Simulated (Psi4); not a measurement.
# CaBr (SMILES [Ca][Br]): levels of theory compared

Wanted: a comparison of 3 runs (UHF/STO-3G, UHF/3-21G, UB3LYP/6-31G*) of CaBr. 

The results are computed with Psi4 1.11.

6 further runs of the same task are left out: 3 that didn't finish, 3 set aside as unsound or not needed.

## 1. The structure to begin with

CaBr has 2 atoms, charge 0, and is taken as a doublet. As SMILES, `[Ca][Br]`. Geometry: a GFN2-xTB relaxation, a rough one for these elements and not checked as a minimum.

Bond lengths: Ca1–Br2 2.633 Å.

## 2. A single-point energy at UHF/STO-3G (run 1)

brca.json

```json
{
 "schema_name": "qcschema_input",
 "schema_version": 1,
 "molecule": {
  "schema_name": "qcschema_molecule",
  "schema_version": 2,
  "symbols": ["Ca", "Br"],
  "geometry": [0.0, 0.0, 0.0, 0.0, 0.0, 4.97510087],
  "molecular_charge": 0,
  "molecular_multiplicity": 2,
  "fix_symmetry": "c1"
 },
 "driver": "energy",
 "model": {
  "method": "scf",
  "basis": "STO-3G"
 },
 "keywords": {
  "reference": "uhf",
  "puream": true,
  "e_convergence": 1e-09,
  "d_convergence": 1e-08,
  "scf_type": "pk",
  "maxiter": 200,
  "scf_properties": ["MULLIKEN_CHARGES", "LOWDIN_CHARGES", "WIBERG_LOWDIN_INDICES"]
 }
}
```

On the command line:

```
psi4 --qcschema brca.json -n 1 --memory 1600MB
```

stdout:

```text
[...]
  Running in c1 symmetry.
[...]
  Nuclear repulsion =  140.700664828932418
[...]
  Multiplicity = 2
[...]
  Nalpha       = 28
  Nbeta        = 27
[...]
    Number of basis functions: 31
[...]
   @UHF iter   1: -3214.64028817928283   -1.65383e+00   4.97352e-03 ADIIS/DIIS
[...]
   @UHF iter  11: -3214.69745125288227    9.09495e-13   2.15463e-09 DIIS
[...]
   @S^2 Observed:                7.535976919E-01
[...]
    Orbital Energies [Eh]
    ---------------------
    Alpha Occupied:
       1A   -484.329355     2A   -147.558592     3A    -63.059934
       4A    -57.609229     5A    -57.607729     6A    -57.607729
       7A    -16.418998     8A    -13.341699     9A    -13.341238
      10A    -13.341238    11A     -9.015780    12A     -6.764511
      13A     -6.756961    14A     -6.756961    15A     -2.159348
      16A     -2.118231    17A     -2.116129    18A     -2.116129
      19A     -2.110103    20A     -2.110103    21A     -1.274397
      22A     -1.270128    23A     -1.270128    24A     -0.765506
      25A     -0.297188    26A     -0.250800    27A     -0.250800
      28A     -0.177662
    Alpha Virtual:
[...]
  @UHF Final Energy: -3214.69745125288227
   => Energetics <=
    Nuclear Repulsion Energy =            140.7006648289324175
    One-Electron Energy =               -4767.4744096474232720
    Two-Electron Energy =                1412.0762935656084665
    Total Energy =                      -3214.6974512528822743
  UHF NO Occupations:
  HONO-2 :   26  A 1.9996480
  HONO-1 :   27  A 1.9989044
[...]
 Multipole Moments:
 ------------------------------------------------------------------------------------
     Multipole            Electronic (a.u.)      Nuclear  (a.u.)        Total (a.u.)
 ------------------------------------------------------------------------------------
 L = 1.  Multiply by 2.5417464519 to convert [e a0] to [Debye]
 Dipole X            :         -0.0000000            0.0000000           -0.0000000
 Dipole Y            :          0.0000000            0.0000000            0.0000000
 Dipole Z            :          5.8333619           -7.5193439           -1.6859820
 Magnitude           :                                                    1.6859820
[...]
  Mulliken Charges: (a.u.)
   Center  Symbol    Alpha    Beta     Spin     Total
       1    CA    10.27199  9.35620  0.91579  0.37181
       2    BR    17.72801 17.64380  0.08421 -0.37181
   Total alpha = 28.00000, Total beta = 27.00000, Total charge =  0.00000
  Lowdin Charges: (a.u.)
   Center  Symbol    Alpha    Beta     Spin     Total
       1    CA    10.32450  9.40099  0.92350  0.27451
       2    BR    17.67550 17.59901  0.07650 -0.27451
  Total alpha = 28.00000, Total beta = 27.00000, Total charge =  0.00000
[...]
```

The result, in JSON:

```text
{
 "driver": "energy",
 "model": {
  "method": "scf",
  "basis": "STO-3G"
 },
 "success": true,
 "return_result": -3214.6974512528823,
 "properties": {
  "calcinfo_nbasis": 31,
  "calcinfo_nmo": 31,
  "calcinfo_nalpha": 28,
  "calcinfo_nbeta": 27,
  "calcinfo_natom": 2,
  "nuclear_repulsion_energy": 140.70066482893242,
  "return_energy": -3214.6974512528823,
  "scf_one_electron_energy": -4767.474409647423,
  "scf_two_electron_energy": 1412.0762935656085,
  "scf_dipole_moment": [-1.5623033876166398e-14, 8.568563828878707e-15, -1.685981990165402],
  "scf_total_energy": -3214.6974512528823,
  "scf_iterations": 11
 }
}
```

Wall time 1.1 s (1 thread of Intel Xeon 6975P-C (Granite Rapids), shared host); peak memory 0.2 GiB.

## 3. Energy and gradient at UHF/3-21G (run 2)

calc.py

```python
import psi4

psi4.set_memory('1600 MB')
psi4.set_num_threads(1)
psi4.set_output_file('run.log', False)

molecule = psi4.geometry("""
0 2
Ca     0.000000     0.000000     0.000000
Br     0.000000     0.000000     2.632710
units angstrom
symmetry c1
""")

psi4.set_options({
    'basis': '3-21G',
    'reference': 'uhf',
    'puream': True,
    'e_convergence': 1e-09,
    'd_convergence': 1e-08,
    'scf_type': 'pk',
    'maxiter': 200,
})

e_tot, wfn = psi4.gradient('hf', molecule=molecule, return_wfn=True)
psi4.oeprop(wfn, 'DIPOLE', 'LOWDIN_CHARGES', 'WIBERG_LOWDIN_INDICES', title='HF')
print('gradient / Eh bohr^-1')
print(e_tot.np.round(6))
print(f'energy = {wfn.energy():.10f} Eh')
```

On the command line:

```
python calc.py
```

run.log:

```text
[...]
  Running in c1 symmetry.
[...]
  Nuclear repulsion =  140.700664892449225
[...]
  Multiplicity = 2
[...]
  Nalpha       = 28
  Nbeta        = 27
[...]
    Number of basis functions: 39
[...]
   @UHF iter   1: -3233.39778481998019   -1.99917e+00   1.16837e-02 ADIIS/DIIS
[...]
   @UHF iter  11: -3233.52760691741560   -2.27374e-12   2.09981e-09 DIIS
[...]
   @S^2 Observed:                7.511033583E-01
[...]
    Orbital Energies [Eh]
    ---------------------
    Alpha Occupied:
       1A   -486.681642     2A   -148.406402     3A    -64.690021
       4A    -57.877804     5A    -57.876977     6A    -57.876977
       7A    -16.799920     8A    -13.589499     9A    -13.589349
      10A    -13.589349    11A     -9.685783    12A     -7.263834
      13A     -7.259733    14A     -7.259733    15A     -2.990869
      16A     -2.989694    17A     -2.989694    18A     -2.986583
      19A     -2.986583    20A     -2.300238    21A     -1.393991
      22A     -1.392238    23A     -1.392238    24A     -0.911959
      25A     -0.382515    26A     -0.352750    27A     -0.352750
      28A     -0.234114
    Alpha Virtual:
[...]
  @UHF Final Energy: -3233.52760691741560
   => Energetics <=
    Nuclear Repulsion Energy =            140.7006648924492254
    One-Electron Energy =               -4776.5246623541443114
    Two-Electron Energy =                1402.2963905442798023
    Total Energy =                      -3233.5276069174155964
  UHF NO Occupations:
  HONO-2 :   26  A 1.9998088
  HONO-1 :   27  A 1.9998088
[...]
  -Total Gradient:
     Atom            X                  Y                   Z
    ------   -----------------  -----------------  -----------------
       1        0.000000000000     0.000000000000     0.036808973484
       2       -0.000000000000    -0.000000000000    -0.036808973305
[...]
 Multipole Moments:
 ------------------------------------------------------------------------------------
     Multipole            Electronic (a.u.)      Nuclear  (a.u.)        Total (a.u.)
 ------------------------------------------------------------------------------------
 L = 1.  Multiply by 2.5417464519 to convert [e a0] to [Debye]
 Dipole X            :         -0.0000000            0.0000000           -0.0000000
 Dipole Y            :         -0.0000000            0.0000000           -0.0000000
 Dipole Z            :          5.3182610           -7.5193439           -2.2010828
 Magnitude           :                                                    2.2010828
[...]
```

Standard output:

```text
gradient / Eh bohr^-1
[[ 0.        0.        0.036809]
 [-0.       -0.       -0.036809]]
energy = -3233.5276069174 Eh
```

It took 1.3 s on 1 thread of Intel Xeon 6975P-C (Granite Rapids), shared host; peak memory 0.2 GiB.

## 4. Energy and gradient at UB3LYP/6-31G(d) (spherical functions) (run 3)

job.py

```python
import psi4

psi4.set_memory(1600000000)
psi4.set_num_threads(1)
psi4.set_output_file('brca.out', False)

molecule = psi4.geometry("""
0 2
Ca     0.000000     0.000000     0.000000
Br     0.000000     0.000000     2.632710
units angstrom
symmetry c1
no_reorient
no_com
""")

psi4.set_options({
    'basis': '6-31G*',
    'reference': 'uks',
    'puream': True,
    'e_convergence': 1e-09,
    'd_convergence': 1e-08,
    'scf_type': 'pk',
    'dft_radial_points': 99,
    'dft_spherical_points': 590,
    'maxiter': 200,
})

result, w = psi4.gradient("b3lyp", return_wfn=True)
psi4.oeprop(w, "MAYER_INDICES", "QUADRUPOLE", "MULLIKEN_CHARGES")
print('gradient / Eh bohr^-1')
print(result.np.round(6))
print(f'energy = {w.energy():.10f} Eh')
for k, v in sorted(psi4.core.scalar_variables().items()):
    print(f'{k:45s} {v:18.10f}')
```

On the command line:

```
python job.py
```

brca.out (excerpt; [...] marks lines left out):

```text
[...]
  Running in c1 symmetry.
[...]
  Nuclear repulsion =  140.700664892449225
[...]
  Multiplicity = 2
[...]
  Nalpha       = 28
  Nbeta        = 27
[...]
    Number of basis functions: 54
[...]
   @UKS iter   1: -3251.07341891701481   -1.53504e+00   2.82072e-02 DIIS/ADIIS
[...]
   @UKS iter  11: -3251.48307071173485   -1.81899e-12   8.15093e-09 DIIS
[...]
   @S^2 Observed:                7.502525976E-01
[...]
  @UKS Final Energy: -3251.48307071173485
   => Energetics <=
    Nuclear Repulsion Energy =            140.7006648924492254
    One-Electron Energy =               -4791.4444859499872109
    Two-Electron Energy =                1501.7746212543947877
    DFT Exchange-Correlation Energy =    -102.5138709085913433
    Empirical Dispersion Energy =           0.0000000000000000
    VV10 Nonlocal Energy =                  0.0000000000000000
    Total Energy =                      -3251.4830707117348538
[...]
  -Total Gradient:
     Atom            X                  Y                   Z
    ------   -----------------  -----------------  -----------------
       1       -0.000000000037     0.000000000090     0.015518024731
       2        0.000000000039    -0.000000000091    -0.015515336030
[...]
 Multipole Moments:
 ------------------------------------------------------------------------------------
     Multipole            Electronic (a.u.)      Nuclear  (a.u.)        Total (a.u.)
 ------------------------------------------------------------------------------------
 L = 1.  Multiply by 2.5417464519 to convert [e a0] to [Debye]
 Dipole X            :         -0.0000000            0.0000000           -0.0000000
 Dipole Y            :          0.0000000            0.0000000            0.0000000
 Dipole Z            :       -176.1160068          174.1285304           -1.9874764
 Magnitude           :                                                    1.9874764
 L = 2.  Multiply by 1.3450342976 to convert [e a0^2] to [Debye ang]
 Quadrupole XX       :        -27.8777481            0.0000000          -27.8777481
 Quadrupole XY       :          0.0000000            0.0000000            0.0000000
[...]
  Mulliken Charges: (a.u.)
   Center  Symbol    Alpha    Beta     Spin     Total
[...]
```

On the terminal:

```text
gradient / Eh bohr^-1
[[-0.        0.        0.015518]
 [ 0.       -0.       -0.015515]]
energy = -3251.4830707117 Eh
CURRENT ENERGY                                  -3251.4830707117
CURRENT REFERENCE ENERGY                        -3251.4830707117
DD SOLVATION ENERGY                                 0.0000000000
DFT FUNCTIONAL TOTAL ENERGY                     -3251.4830707117
DFT TOTAL ENERGY                                -3251.4830707117
DFT VV10 ENERGY                                     0.0000000000
DFT XC ENERGY                                    -102.5138709086
GRID ELECTRONS ALPHA                               27.9999978567
GRID ELECTRONS BETA                                26.9999978573
GRID ELECTRONS TOTAL                               54.9999957141
NUCLEAR REPULSION ENERGY                          140.7006648924
ONE-ELECTRON ENERGY                             -4791.4444859500
PCM POLARIZATION ENERGY                             0.0000000000
PE ENERGY                                           0.0000000000
SCF ITERATION ENERGY                            -3251.4830707117
SCF ITERATIONS                                     11.0000000000
SCF TOTAL ENERGY                                -3251.4830707117
TWO-ELECTRON ENERGY                              1501.7746212544
XC GRID RADIAL POINTS                              99.0000000000
XC GRID SPHERICAL POINTS                          590.0000000000
XC GRID TOTAL POINTS                           110593.0000000000
```

Wall time 5.4 s (1 thread of Intel Xeon 6975P-C (Granite Rapids), shared host); peak memory 0.36 GiB.

## 5. Overview of the runs

```tsv
run	level	task	integration grid	energy (Eh)	dipole moment (D)	HOMO energy (eV)	LUMO energy (eV)	wall time
1	UHF/STO-3G	energy	–	-3214.697451	4.29	-4.83	2.91	1.1 s
2	UHF/3-21G	gradient	–	-3233.527607	5.59	-6.37	-0.26	1.3 s
3	UB3LYP/6-31G* (spherical functions)	gradient	99 radial × 590 angular	-3251.483071	5.05	-4.57	-2.84	5.4 s
```

## 6. What came out

```
                                 quantity           value
                      run 3: total energy  -3251.48307 Eh
                     run 3: dipole moment          5.05 D
run 3: HOMO energy (highest over α and β)        -4.57 eV
 run 3: LUMO energy (lowest over α and β)        -2.84 eV
                              run 3: ⟨S²⟩           0.750
          run 3: largest force on an atom      0.798 eV/Å
```

**Reading.** The dipole moment (its size) runs from 4.29 D (UHF/STO-3G) to 5.59 D (UHF/3-21G). In run 1 the basis is minimal, so the values are rough. All runs together took 7.9 s, the longest 5.4 s.
